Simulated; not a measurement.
Crystal: GdO.

```xyz
2
Lattice="0.0000 2.7000 2.7000 2.7000 0.0000 2.7000 2.7000 2.7000 0.0000" Properties=species:S:1:pos:R:3 pbc="T T T"
Gd    0.0000    0.0000    0.0000
O     1.3500    1.3500    1.3500
```

The cell comes from a database or a generator and needn't be the stable form of this composition.

Base run:

| Item | Value |
| --- | --- |
| Program | unnamed code |
| Functional | RPBE |
| Potentials or basis | built-in PAW |
| Cutoff | 420 eV (not typed: the program's choice for these potentials) |
| k mesh | 9 × 9 × 9 |
| Occupations | fermi-dirac, width 0.05 eV |
| Spin | collinear spin, ferromagnetic start |
| Starting moments | [7.0, 0.0] μB |

Its results: band gap on the k mesh none (metal or under the smearing width); pressure 2.1 GPa; net moment 7.65 μB per cell; site moments Gd +6.85; O -0.00 μB.

The run is repeated on the same cell with these changes: functional from RPBE to LDA; hubbard terms from none to Gd f U = 5 eV; hubbard projectors from none to ortho-atomic (the default). What comes out?

Band gap on the k mesh none (metal or under the smearing width); pressure -7.0 GPa; net moment 7.84 μB per cell; site moments Gd +7.00; O +0.01 μB.

Several settings changed at once, so the effect can't be laid on one alone.

Caveats: spin-orbit coupling is left out, which moves the levels of the heavy elements; a cell with one magnetic atom can't hold antiferromagnetic order, which such compounds often take; the PAW data sets come from PBE, with cores solved anew for the run's functional, which leaves a small shift of forces and pressure; without U or exact exchange the f levels are misplaced, which can close gaps and shift moments and volumes (some runs); the magnetic or orbital state may not be the lowest (some runs).

Wall time of the runs with 2 atoms in the input: RPBE band structure, 7.6 s; LDA+U band structure, 13 s. They ran on 2 threads of Intel Xeon at 2.7 GHz. Launch command: `dft run input.yaml --threads 2 --pin off --max-ram 5632MiB --backend cpu --events-out ev --progress --plain --runs-dir out`. This isn't a like-for-like benchmark. The hosts were shared, so the times are rough. The program was a development build.
